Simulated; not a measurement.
# P2C2O: a trial structure relaxed, part 2 of 3

Aim: relax a trial structure of P2C2O and see where it ends.

DFT PBE+D3(BJ), scalar-relativistic, plane waves, PAW. Earlier steps stand in the parts before.

### Step 4. Rough relaxation on the coarse mesh

input.yaml

```yaml
crystal:
  lattice:
    - [3.50267741, 0.0, 0.0]
    - [-1.75133871, 3.03340762, 0.0]
    - [0.0, 0.0, 8.1105517]
  atoms:
    - { symbol: P, position: [0.0, 0.0, 0.70249932] }
    - { symbol: P, position: [0.0, 0.0, 0.29750068] }
    - { symbol: C, position: [0.0, 0.0, 0.13420478] }
    - { symbol: C, position: [0.0, 0.0, 0.86579522] }
    - { symbol: O, position: [0.0, 0.0, 0.5] }
basis:
  ecutwfc: 420
kpoints:
  mp_grid: { grid: [6, 6, 2] }
hamiltonian:
  xc: pbe
  dispersion: d3bj
scf:
  occupations: { method: gaussian, width: 0.1 }
  lower_state_search: "off"
output:
  forces: true
  stress: true
  eigenvalues: true
relax:
  adjacent_minimum: "off"
  f_tol: 0.04
  max_steps: 70
  cell: { stress_tol: 0.4 }
```

Run with:

```sh
$ dft run input.yaml --threads 1 --pin off --max-ram 2560MiB --backend cpu --events-out ev --progress --plain --runs-dir out
```

Output:

```text
Warning: RAYON_NUM_THREADS=1 ignored (pool sized by the plan → 1); use --threads N
Engine: dft, aarch64-unknown-linux-gnu
Pseudopotentials: kind: paw
Pseudopotential: P, paw, valence charge 5, recommended cutoff 420 eV (normal), P.paw
Pseudopotential: C, paw, valence charge 4, recommended cutoff 420 eV (normal), C.paw
Pseudopotential: O, paw, valence charge 6, recommended cutoff 420 eV (normal), O.paw
Functional definition: PBE
  parameter kappa = 0.804
  parameter beta = 0.06672455060314922
  exchange = pbe_x(kappa = kappa, mu = beta*pi^2/3)
  correlation = pbe_c(beta = beta)
Crystal: 5 atoms, lattice volume = 86.175 Å³
Basis set: ecut = 420 eV, 1653 PW (Γ), exchange–correlation on 48×48×120 points (8 copies of the dense FFT grid, shifted against one another)
Bands: 17, of which v1, the nominal top of the filled ones, is band 12 counted from 1 (11 counted from 0)
Symmetry: 24 space group operations
Space group: P6/mmm (ITA 191), of the structure as read, at distance tolerance 4.4e-5 Å
k-points: 14 of 72
Non-local potential: P, projectors of the file, l = 0: 2, l = 1: 2, l = 2: 2
Non-local potential: C, projectors of the file, l = 0: 2, l = 1: 2, l = 2: 1
Non-local potential: O, projectors of the file, l = 0: 2, l = 1: 2, l = 2: 1
PAW form: soft (Blöchl's): semilocal exchange-correlation on the pseudo side does not see the compensation charge
PAW one-centre angular grid: P, 110 points (default); XC on 64 Gauss nodes
PAW one-centre angular grid: C, 110 points (default); XC on 64 Gauss nodes
PAW one-centre angular grid: O, 110 points (default); XC on 64 Gauss nodes
Initial density: superposition of atomic densities (neutral atoms: chi_scale 0, normalization atom), corrected by the library's trained network
Initial wavefunctions: pseudopotential atomic-orbital guess
Functional: x = pbe(κ = 0.804, μ = 0.2195149727645171), c = pbe(β = 0.06672455060314922)
SCF iter   1: F=—  HF=-2565.144148 eV  |F-HF|=—  |Δ(HF+E_count)|=         —  Δρ=2.71e-2  dr2=2.08e0  ethr=1.77e-3  ⟨swp⟩=7.0  Hψ=1556  notcnv=0
preconditioner: auto → LDOS  [metal: Δε(μ)=0.087 eV  Ē_g=9.334 eV  σ=0.100 eV  W_gap=0.42  n_scr=10 (ndim 8)  ℏωp=18.8 eV  f_vac=0.031  D(μ)=2.00/eV (n_scr^D=4)  β→1.0]
SCF iter   2: F=—  HF=-2564.879770 eV  |F-HF|=—  |Δ(HF+E_count)|=   2.64e-1  Δρ=1.30e-2  dr2=6.95e-2  ethr=1.77e-3  ⟨swp⟩=3.6  Hψ=542  notcnv=0  defer=10
SCF iter   3: F=—  HF=-2564.888220 eV  |F-HF|=—  |Δ(HF+E_count)|=   8.45e-3  Δρ=4.05e-3  dr2=3.16e-2  ethr=2.90e-4  ⟨swp⟩=2.2  Hψ=517  notcnv=0  defer=9
SCF iter   4: F=—  HF=-2564.885734 eV  |F-HF|=—  |Δ(HF+E_count)|=   2.49e-3  Δρ=1.64e-3  dr2=8.33e-3  ethr=1.32e-4  ⟨swp⟩=1.6  Hψ=260  notcnv=0  defer=9
SCF iter   5: F=—  HF=-2564.884748 eV  |F-HF|=—  |Δ(HF+E_count)|=   9.86e-4  Δρ=3.80e-4  dr2=4.30e-4  ethr=3.47e-5  ⟨swp⟩=2.0  Hψ=262  notcnv=0  defer=9
SCF iter   6: F=—  HF=-2564.884697 eV  |F-HF|=—  |Δ(HF+E_count)|=   5.16e-5  Δρ=9.01e-5  dr2=1.18e-5  ethr=1.79e-6  ⟨swp⟩=1.9  Hψ=293  notcnv=0  defer=9
SCF iter   7: F=—  HF=-2564.884693 eV  |F-HF|=—  |Δ(HF+E_count)|=   3.98e-6  Δρ=2.45e-5  dr2=4.96e-7  ethr=4.91e-8  ⟨swp⟩=2.1  Hψ=334  notcnv=0  defer=9
SCF iter   8: F=-2564.884692 eV  HF=-2564.884692 eV  |F-HF|=1.04e-9  |Δ(HF+E_count)|=   6.26e-8  Δρ=3.64e-6  dr2=7.32e-9  ethr=4.17e-10  ⟨swp⟩=10.2  Hψ=1338  notcnv=0
SCF 1 converged in 8 iterations: F = -2564.884692 eV  dr2 = 7.32e-9
relax step   1: F+E_penalty+E_count = -2564.88469250 eV  Δ(F+E_penalty+E_count) = +0.000e0 eV  max|allowed force component| = 2.666e1 eV/Å  Δτ_max = 0.0000 Å  P = +39.085 GPa  Ω = 86.175 Å³  (8 SCF iters, dr2 threshold 1.00e-7 eV, accepted)
Crystal: 5 atoms, lattice volume = 85.655 Å³
Initial density: handed on by an earlier stage of this run
Initial wavefunctions: those handed on with the density
SCF iter   1: F=—  HF=-2570.957011 eV  |F-HF|=—  |Δ(HF+E_count)|=         —  Δρ=4.34e-2  dr2=1.63e0  ethr=3.10e-3  ⟨swp⟩=6.7  Hψ=1464  notcnv=0
preconditioner: auto → Resta (q_TF=auto, 2.207 Å⁻¹)  ε∞=5.2  [insulator: Δε(μ)=0.325 eV  Ē_g=9.183 eV  σ=0.100 eV  W_gap=0.60  n_scr=22 (ndim 8)  ℏωp=18.8 eV  f_vac=0.007  D(μ)=0.48/eV (n_scr^D=2)  ε∞_Penn≈5.2]
SCF iter   2: F=—  HF=-2570.588977 eV  |F-HF|=—  |Δ(HF+E_count)|=   3.68e-1  Δρ=1.89e-2  dr2=2.53e-1  ethr=3.10e-3  ⟨swp⟩=3.1  Hψ=563  notcnv=0  defer=11
SCF iter   3: F=—  HF=-2570.509339 eV  |F-HF|=—  |Δ(HF+E_count)|=   7.96e-2  Δρ=2.29e-3  dr2=6.99e-3  ethr=1.05e-3  ⟨swp⟩=2.3  Hψ=432  notcnv=0  defer=11
SCF iter   4: F=—  HF=-2570.508369 eV  |F-HF|=—  |Δ(HF+E_count)|=   9.70e-4  Δρ=3.83e-4  dr2=2.59e-4  ethr=2.91e-5  ⟨swp⟩=2.6  Hψ=345  notcnv=0  defer=11
SCF iter   5: F=—  HF=-2570.508405 eV  |F-HF|=—  |Δ(HF+E_count)|=   3.57e-5  Δρ=1.74e-4  dr2=2.44e-5  ethr=1.08e-6  ⟨swp⟩=2.1  Hψ=396  notcnv=0  defer=11
SCF iter   6: F=—  HF=-2570.508418 eV  |F-HF|=—  |Δ(HF+E_count)|=   1.27e-5  Δρ=3.57e-5  dr2=1.35e-6  ethr=1.02e-7  ⟨swp⟩=2.1  Hψ=380  notcnv=0  defer=11
SCF iter   7: F=-2570.508420 eV  HF=-2570.508420 eV  |F-HF|=1.14e-7  |Δ(HF+E_count)|=   2.11e-6  Δρ=7.10e-6  dr2=5.38e-8  ethr=2.08e-9  ⟨swp⟩=10.9  Hψ=1348  notcnv=0
SCF 2 converged in 7 iterations: F = -2570.508420 eV  dr2 = 5.38e-8
relax step   2: F+E_penalty+E_count = -2570.50841974 eV  Δ(F+E_penalty+E_count) = -5.624e0 eV  max|allowed force component| = 1.386e1 eV/Å  Δτ_max = 0.1944 Å  P = +15.085 GPa  Ω = 85.655 Å³  energy of the carried Pulay correction = +8.650e-4 eV  (7 SCF iters, dr2 threshold 5.00e-7 eV, accepted)
Crystal: 5 atoms, lattice volume = 84.735 Å³
Basis set: ecut = 420 eV, 1641 PW (Γ), exchange–correlation on 48×48×120 points (8 copies of the dense FFT grid, shifted against one another)
SCF iter   1: F=—  HF=-2574.754262 eV  |F-HF|=—  |Δ(HF+E_count)|=         —  Δρ=6.17e-2  dr2=4.74e0  ethr=3.10e-3  ⟨swp⟩=7.3  Hψ=1524  notcnv=0
preconditioner: auto → Kerker (q_TF=auto, 2.211 Å⁻¹)  [metal: Δε(μ)=0.064 eV  Ē_g=9.507 eV  σ=0.100 eV  W_gap=0.34  n_scr=22 (ndim 8)  ℏωp=18.9 eV  f_vac=0.009  D(μ)=4.20/eV (n_scr^D=36)]
SCF iter   2: F=—  HF=-2573.786165 eV  |F-HF|=—  |Δ(HF+E_count)|=   9.68e-1  Δρ=3.02e-2  dr2=1.20e0  ethr=3.10e-3  ⟨swp⟩=2.1  Hψ=543  notcnv=0  defer=8
SCF iter   3: F=—  HF=-2573.475687 eV  |F-HF|=—  |Δ(HF+E_count)|=   3.10e-1  Δρ=3.43e-3  dr2=1.04e-2  ethr=3.10e-3  ⟨swp⟩=2.2  Hψ=436  notcnv=0  defer=8
SCF iter   4: F=—  HF=-2573.475686 eV  |F-HF|=—  |Δ(HF+E_count)|=   1.02e-6  Δρ=1.13e-3  dr2=3.10e-3  ethr=4.34e-5  ⟨swp⟩=2.7  Hψ=534  notcnv=0  defer=8
SCF iter   5: F=—  HF=-2573.475243 eV  |F-HF|=—  |Δ(HF+E_count)|=   4.43e-4  Δρ=5.30e-4  dr2=1.03e-3  ethr=1.29e-5  ⟨swp⟩=2.8  Hψ=383  notcnv=0  defer=9
SCF iter   6: F=—  HF=-2573.475285 eV  |F-HF|=—  |Δ(HF+E_count)|=   4.22e-5  Δρ=2.39e-4  dr2=1.80e-4  ethr=4.28e-6  ⟨swp⟩=1.8  Hψ=305  notcnv=0  defer=9
SCF iter   7: F=—  HF=-2573.475268 eV  |F-HF|=—  |Δ(HF+E_count)|=   1.68e-5  Δρ=1.31e-4  dr2=3.66e-5  ethr=7.50e-7  ⟨swp⟩=2.4  Hψ=368  notcnv=0  defer=9
SCF iter   8: F=—  HF=-2573.475264 eV  |F-HF|=—  |Δ(HF+E_count)|=   4.37e-6  Δρ=2.81e-5  dr2=2.28e-6  ethr=1.53e-7  ⟨swp⟩=2.1  Hψ=371  notcnv=0  defer=8
SCF iter   9: F=-2573.475265 eV  HF=-2573.475265 eV  |F-HF|=1.73e-8  |Δ(HF+E_count)|=   4.76e-7  Δρ=8.13e-6  dr2=7.16e-8  ethr=2.08e-9  ⟨swp⟩=9.6  Hψ=1389  notcnv=0
SCF 3 converged in 9 iterations: F = -2573.475265 eV  dr2 = 7.16e-8
relax step   3: F+E_penalty+E_count = -2573.47526455 eV  Δ(F+E_penalty+E_count) = -2.967e0 eV  max|allowed force component| = 5.119e0 eV/Å  Δτ_max = 0.1978 Å  P = +8.331 GPa  Ω = 84.735 Å³  energy of the carried Pulay correction = +2.409e-3 eV  (9 SCF iters, dr2 threshold 5.00e-7 eV, accepted)
[... from here on, the SCF cycles and remarks between the steps are left out ...]
relax step   4: F+E_penalty+E_count = -2573.87317134 eV  Δ(F+E_penalty+E_count) = -3.979e-1 eV  max|allowed force component| = 5.364e0 eV/Å  Δτ_max = 0.0887 Å  P = +9.203 GPa  Ω = 77.252 Å³  energy of the carried Pulay correction = +1.562e-2 eV  (6 SCF iters, dr2 threshold 5.00e-7 eV, accepted)
relax step   5: F+E_penalty+E_count = -2574.75392457 eV  Δ(F+E_penalty+E_count) = -8.808e-1 eV  max|allowed force component| = 4.130e0 eV/Å  Δτ_max = 0.0459 Å  P = -3.387 GPa  Ω = 71.503 Å³  energy of the carried Pulay correction = +2.662e-2 eV  (7 SCF iters, dr2 threshold 5.00e-7 eV, accepted)
relax step   6: F+E_penalty+E_count = -2575.27475138 eV  Δ(F+E_penalty+E_count) = -5.208e-1 eV  max|allowed force component| = 2.242e0 eV/Å  Δτ_max = 0.0321 Å  P = -3.116 GPa  Ω = 64.453 Å³  energy of the carried Pulay correction = +4.126e-2 eV  (6 SCF iters, dr2 threshold 5.00e-7 eV, accepted)
relax step   7: F+E_penalty+E_count = -2575.58386153 eV  Δ(F+E_penalty+E_count) = -3.091e-1 eV  max|allowed force component| = 1.526e0 eV/Å  Δτ_max = 0.0245 Å  P = -1.090 GPa  Ω = 57.597 Å³  energy of the carried Pulay correction = +5.688e-2 eV  (6 SCF iters, dr2 threshold 5.00e-7 eV, accepted)
relax step   8: F+E_penalty+E_count = -2575.66392882 eV  Δ(F+E_penalty+E_count) = -8.007e-2 eV  max|allowed force component| = 5.860e-1 eV/Å  Δτ_max = 0.0463 Å  P = +0.303 GPa  Ω = 56.018 Å³  energy of the carried Pulay correction = +6.069e-2 eV  (6 SCF iters, dr2 threshold 5.00e-7 eV, accepted)
relax step   9: F+E_penalty+E_count = -2575.66516307 eV  Δ(F+E_penalty+E_count) = -1.234e-3 eV  max|allowed force component| = 2.201e-1 eV/Å  Δτ_max = 0.0054 Å  P = -0.520 GPa  Ω = 56.365 Å³  energy of the carried Pulay correction = +5.985e-2 eV  (6 SCF iters, dr2 threshold 5.00e-7 eV, accepted)
relax step  10: F+E_penalty+E_count = -2575.66639345 eV  Δ(F+E_penalty+E_count) = -1.230e-3 eV  max|allowed force component| = 3.452e-3 eV/Å  Δτ_max = 0.0017 Å  P = +0.011 GPa  Ω = 56.137 Å³  energy of the carried Pulay correction = +6.040e-2 eV  (6 SCF iters, dr2 threshold 5.00e-7 eV, accepted)
Basis set: ecut = 420 eV, 1119 PW (Γ), exchange–correlation on 40×40×120 points (8 copies of the dense FFT grid, shifted against one another)
Initial wavefunctions: pseudopotential atomic-orbital guess (no wavefunctions were taken with the density)
iter 1 solved again at ethr=3.33e-7 eV; its pass at ethr=3.10e-3 eV (dr2=8.00e-5 eV) is discarded
SCF iter   1: F=—  HF=-2575.654739 eV  |F-HF|=—  |Δ(HF+E_count)|=         —  Δρ=5.68e-4  dr2=2.58e-5  ethr=3.33e-7  ⟨swp⟩=3.7  Hψ=2180  notcnv=0
preconditioner: auto → none  [insulator: Δε(μ)=0.302 eV  Ē_g=11.093 eV  σ=0.100 eV  W_gap=0.55  n_scr=6 (ndim 8)  ℏωp=24.3 eV  f_vac=0.000  D(μ)=2.51/eV (n_scr^D=24)  ε∞_Penn≈5.8]
SCF iter   2: F=—  HF=-2575.654814 eV  |F-HF|=—  |Δ(HF+E_count)|=   7.54e-5  Δρ=2.70e-4  dr2=4.80e-6  ethr=1.07e-7  ⟨swp⟩=2.6  Hψ=446  notcnv=0
SCF iter   3: F=—  HF=-2575.654836 eV  |F-HF|=—  |Δ(HF+E_count)|=   2.18e-5  Δρ=4.40e-5  dr2=2.42e-7  ethr=2.00e-8  ⟨swp⟩=2.0  Hψ=402  notcnv=0
SCF iter   4: F=—  HF=-2575.654839 eV  |F-HF|=—  |Δ(HF+E_count)|=   2.95e-6  Δρ=5.54e-6  dr2=2.14e-8  ethr=1.01e-9  ⟨swp⟩=2.0  Hψ=407  notcnv=0
iter 5 did not close the SCF: its close was put off for the readings that it lacked (scf_convergence_deferred on its scf_iter line)
SCF iter   5: F=-2575.654839 eV  HF=-2575.654839 eV  |F-HF|=7.73e-10  |Δ(HF+E_count)|=   5.81e-9  Δρ=1.35e-6  dr2=3.06e-10  ethr=8.90e-11  ⟨swp⟩=2.5  Hψ=375  notcnv=0
SCF iter   6: F=-2575.654839 eV  HF=-2575.654839 eV  |F-HF|=1.27e-11  |Δ(HF+E_count)|=  8.93e-10  Δρ=1.57e-7  dr2=4.82e-12  ethr=1.27e-12  ⟨swp⟩=4.4  Hψ=1124  notcnv=0
SCF 11 converged in 6 iterations: F = -2575.654839 eV  dr2 = 4.82e-12
relax step  11: F+E_penalty+E_count = -2575.65483899 eV  Δ(F+E_penalty+E_count) = +1.155e-2 eV  max|allowed force component| = 3.552e-3 eV/Å  Δτ_max = 0.0000 Å  P = -0.332 GPa  Ω = 56.137 Å³  stress off target by 3.44e-1 GPa  SCF on the basis re-selected at this cell (its energy is not comparable with the rows above)  (6 SCF iters)
basis re-selected at this cell: Δ(F+E_penalty+E_count) = +1.155e-2 eV, ΔP = -0.344 GPa vs the last step (what re-selecting the basis moved, of the pressure what is left beyond the Pulay correction that the steps carried, after the strain that the cell walked since its last selection, with what the two solves' SCF thresholds leave and, on support functions, any second-order correction that the steps lacked; it is no measure of the basis error at this ecutwfc). The dense FFT grid was sized anew with the basis: this SCF ran on 20×20×60 points, the steps before it on 24×24×60, so part of this shift can come from that change (see relax.cell in the input reference). This SCF's stress stands 3.44e-1 GPa from its target on what of the cell is left free (relax.cell.stress_tol is 4.00e-1 GPa) and its largest allowed force component is 3.55e-3 eV/Å (relax.f_tol is 4.00e-2 eV/Å): within both
SCF converged after 6 iterations
Free energy (F): -2575.654839 eV
Harris-Foulkes:  -2575.654839 eV  (|F-HF|=1.27e-11)
Internal energy: -2575.642272 eV  (E = F + TS)
E sigma→0 (E₀):  -2575.648556 eV
Entropy (-TS):   -0.012567 eV (-2.513 meV/atom)
Fermi energy:    8.134277 eV
--- Per-component energies (eV) ---
  E_band       = 12.684841
  E_kinetic    = 496.442279
  E_local      = -691.559620  (includes V_loc(G=0)·N_el)
  E_nonlocal   = 168.951691
  E_hartree    = 217.335477
  E_xc         = -291.184777
  E_vxc        = -332.661570  (∫ρ·V_xc dr)
  E_paw        = -1494.198545  (= ΣΔE_a)
  E_vpaw       = -63.161310  (= ΣTr[D̂ρ^β])
  E_aug_tail   = 0.002397  (compensation charges beyond the density's cutoff)
  E_ewald      = -980.073373
  E_disp       = -1.357801  (pairwise vdW)
  E_smearing   = -0.012567  (= −TS)
  E_closure    = 0.000000  (closes the sum)
  Σ components = -2575.654839   (vs F -2575.654839, Δ=0.00e0)
--- Forces (eV/Å), atoms counted from 1 ---
  atom   1  P     -0.00000000     0.00000000     0.00208326
  atom   2  P      0.00000000     0.00000000    -0.00208326
  atom   3  C      0.00000000     0.00000000     0.00355206
  atom   4  C      0.00000000    -0.00000000    -0.00355206
  atom   5  O     -0.00000000    -0.00000000     0.00000000
  max |Σ_I F_I| component: 5.17e-26 eV/Å
--- Stress (GPa, compression-positive) ---
       -0.343573      -0.000000       0.000000
       -0.000000      -0.343573       0.000000
        0.000000       0.000000      -0.309514
  P = ⅓ Tr σ = -0.3322 GPa (-3.322 kbar)
--- Band table (eV; the first three rows and the last of 14) ---
  k-point 0: bands = ["-12.7178", "-7.9690", "-7.0104", "-3.6736", "-2.1690", "3.8175", "5.5812", "5.6339", "5.6339", "7.6904", "7.6904", "11.7847", "11.7847", "14.5826", "14.5826", "15.9968", "16.4225"]
  k-point 1: bands = ["-12.7143", "-8.2725", "-5.7932", "-5.4123", "-0.7294", "2.4062", "5.6418", "5.6418", "6.5514", "7.6531", "7.6531", "12.1723", "12.1723", "13.6914", "13.6914", "15.0338", "17.1870"]
  k-point 2: bands = ["-12.4959", "-7.5649", "-6.5017", "-3.2949", "-1.8768", "3.4875", "5.2512", "5.4021", "5.4209", "6.1185", "7.3417", "9.7093", "11.0057", "12.0726", "13.6694", "14.5469", "15.8783"]
  k-point 13: bands = ["-11.6249", "-5.6605", "-2.8903", "-2.5758", "0.4789", "2.0863", "2.0863", "2.6260", "2.6260", "5.8386", "5.8386", "6.2136", "6.2136", "6.7177", "10.5129", "12.2954", "12.2954"]
--- Relaxed structure (10 steps of the walk, 10 accepted, 1 SCFs on fresh bases) ---
  F+E_penalty+E_count = -2575.65483899 eV   max|allowed force component| = 3.552e-3 eV/Å   (the final SCF, on the basis selected at the relaxed cell)
  cell:  # Å, volume = 56.1373 Å³
    - [2.819694432106218, 2.32386695527371e-9, 0.0]
    - [-1.409847218065637, 2.441927007951587, 0.0]
    - [0.0, 0.0, 8.15299175023385]
  atoms:
    - { symbol: P, position: [1.1363127671984139e-36, 1.584424250016767e-36, 0.7117627605104735] }
    - { symbol: P, position: [-2.654641200132906e-36, -3.706462506692682e-36, 0.28823723948952656] }
    - { symbol: C, position: [1.0477072138569949e-36, 2.617025600218081e-37, 0.07613300821192046] }
    - { symbol: C, position: [-1.4205250621362727e-36, -2.383740817787852e-36, 0.9238669917880794] }
    - { symbol: O, position: [1.891146281213771e-36, 4.244076514441959e-36, 0.5] }
```

Wall time 38 s (1 thread of Arm Neoverse N1, shared host); peak memory 0.33 GiB.

The steps of the relaxation:

| step | E - E(step 1) (eV/cell) | largest force component (eV/Å) | pressure (GPa) | volume (Å³) |
| --- | --- | --- | --- | --- |
| 1 | 0.0000 | 26.6618 | 39.09 | 86.18 |
| 2 | -5.6237 | 13.8613 | 15.09 | 85.66 |
| 3 | -8.5906 | 5.1194 | 8.33 | 84.74 |
| 4 | -8.9885 | 5.3637 | 9.20 | 77.25 |
| 5 | -9.8692 | 4.1300 | -3.39 | 71.50 |
| 6 | -10.3901 | 2.2416 | -3.12 | 64.45 |
| 7 | -10.6992 | 1.5262 | -1.09 | 57.60 |
| 8 | -10.7792 | 0.5860 | 0.30 | 56.02 |
| 9 | -10.7805 | 0.2201 | -0.52 | 56.37 |
| 10 | -10.7817 | 0.0035 | 0.01 | 56.14 |
| 11 | -10.7701 | 0.0036 | -0.33 | 56.14 |

Step 1 is the start. Step 11 repeats the geometry before it on a plane-wave basis chosen anew for that cell, so its energy need not be comparable with the rows above.

|  | before | after | change |
| --- | --- | --- | --- |
| a (Å) | 3.503 | 2.820 | -19.5 % |
| b (Å) | 3.503 | 2.820 | -19.5 % |
| c (Å) | 8.111 | 8.153 | +0.5 % |
| volume (Å³/atom) | 17.24 | 11.23 | -34.9 % |
| shortest distance (Å) | 1.324 | 1.241 | -6.3 % |
| space group (0.01 Å) | P6/mmm | P6/mmm | same |

The run keeps the 24 symmetry operations of the start, so it could not have lowered the symmetry.

### Step 5. Spin check on a coarse mesh

input.yaml

```yaml
crystal:
  lattice:
    - [2.8196944321, 0.0, 0.0]
    - [-1.4098472161, 2.4419270091, 0.0]
    - [0.0, 0.0, 8.1529917502]
  atoms:
    - { symbol: P, position: [0.0, 0.0, 0.7117627605] }
    - { symbol: P, position: [0.0, 0.0, 0.2882372395] }
    - { symbol: C, position: [0.0, 0.0, 0.0761330082], spin: 1.0 }
    - { symbol: C, position: [0.0, 0.0, 0.9238669918], spin: 1.0 }
    - { symbol: O, position: [0.0, 0.0, 0.5], spin: 1.0 }
basis:
  ecutwfc: 420
kpoints:
  mp_grid: { grid: [6, 6, 2] }
hamiltonian:
  xc: pbe
  dispersion: d3bj
scf:
  occupations: { method: gaussian, width: 0.1 }
  lower_state_search: "off"
output:
  forces: true
  stress: true
  eigenvalues: true
  populations: true
magnetization:
  spin_polarized: true
```

Run with:

```sh
$ dft run input.yaml --threads 1 --pin off --max-ram 2560MiB --backend cpu --events-out ev --progress --plain --runs-dir out
```

Output (excerpt; [...] marks lines left out):

```text
[...]
SCF converged after 19 iterations
Magnetization: 0.0000 μB (12.0000 up, 12.0000 down)
Absolute magnetization: 0.0000 μB (∫|ρ↑−ρ↓|, with the PAW one-centre terms)
Spin contamination: 0.0000 ħ² per cell (⟨S²⟩ above its minimum at these occupations)
[...]
  k-point 0 ↑: bands = ["-12.7178", "-7.9690", "-7.0104", "-3.6736", "-2.1690", "3.8175", "5.5812", "5.6339", "5.6339", "7.6904", "7.6904", "11.7847", "11.7847", "14.5826", "14.5826", "15.9968", "16.4225", "16.4225", "17.0611"]
[...]
--- Löwdin populations: 5 sites ---
  site symbol       q [e]    m [muB]
     0      P      4.2454     0.0000
     1      P      4.2454     0.0000
     2      C      4.2330     0.0000
     3      C      4.2330     0.0000
     4      O      6.6621     0.0000
  spilling = 0.015873 (of n_electrons = 24.000000)
```

Wall time 8.8 s (1 thread of Arm Neoverse N1, shared host); peak memory 0.29 GiB.

Site by site:

```
atom  Löwdin electrons
  P1              4.25
  P2              4.25
  C3              4.23
  C4              4.23
  O5              6.66
```

The Löwdin counts miss 0.38 of the 24 electrons, which the atomic orbitals do not span, so they are no charges.

The same cell is solved with trial moments on C and O. The largest site moment that stays is 0.00 μB and the cell's total 0.00 μB. The workflow keeps spin only above 0.25 μB on a site, so the next run goes without spin.

(Continued in part 3 of 3.)
